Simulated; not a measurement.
**TiAu: a line through an energy map**

Computed with an electronic-structure code (DFT PBE, scalar-relativistic, plane waves, PAW, unless a step's input says otherwise).

### 1 Starting point

Symmetry: Pm-3m, No. 221, cubic system. The conventional cell has a = 3.264 Å, b = 3.264 Å, c = 3.264 Å, α = 90.00°, β = 90.00°, γ = 90.00°. Ti (site symmetry m-3m) has 8 Au at 2.83 Å as nearest neighbours. Au (site symmetry m-3m) has 8 Ti at 2.83 Å as nearest neighbours.

As a file:

```xyz
2
Lattice="3.2635 0.0000 0.0000 0.0000 3.2635 0.0000 0.0000 0.0000 3.2635" Properties=species:S:1:pos:R:3 pbc="T T T"
Ti    1.6318    1.6318    1.6318
Au    0.0000    0.0000    0.0000
```

It is the result of an earlier relaxation at this level (volume 17.38 Å³/atom; gap on the mesh: none (metal)).

### 2 Plan of the line

The energy is mapped over two homogeneous strains (x along [1 0 0], y along [0 1 0], z along [0 0 1] of the conventional cell).

First coordinate, strain +e along x and -e along y: 7 values from −11.0 %. Second coordinate, strain +e along z and -e/2 along x and y: 7 values from −7.00 %.

Nothing else is relaxed (symmetry fixes all fractional coordinates). Energies count from the relaxed crystal. Points are written as (first, second).

### 3 Grid point (−7.3 %, −7.00 %)

The input, input.yaml:

```yaml
crystal:
  lattice:
    - [3.1385521902, 0.0, 0.0]
    - [0.0, 3.6169880341, 0.0]
    - [0.0, 0.0, 3.035097782]
  atoms:
    - { symbol: Ti, position: [0.5, 0.5, 0.5] }
    - { symbol: Au, position: [0.0, 0.0, 0.0] }
basis:
  ecutwfc: 520.0
kpoints:
  mp_grid: { grid: [14, 14, 14] }
hamiltonian:
  xc: pbe
scf:
  occupations: { method: gaussian, width: 0.15 }
output:
  forces: true
  stress: true
  eigenvalues: true
```

Launch:

```
$ dft run input.yaml --threads 1 --pin off --max-ram 2048MiB --backend cpu --events-out ev --progress --plain --runs-dir out
```

**Question.** How long does this run take on 1 thread of Arm Neoverse V1, shared host, and how much memory does it need?

About 19 s, with a peak of 0.62 GiB.
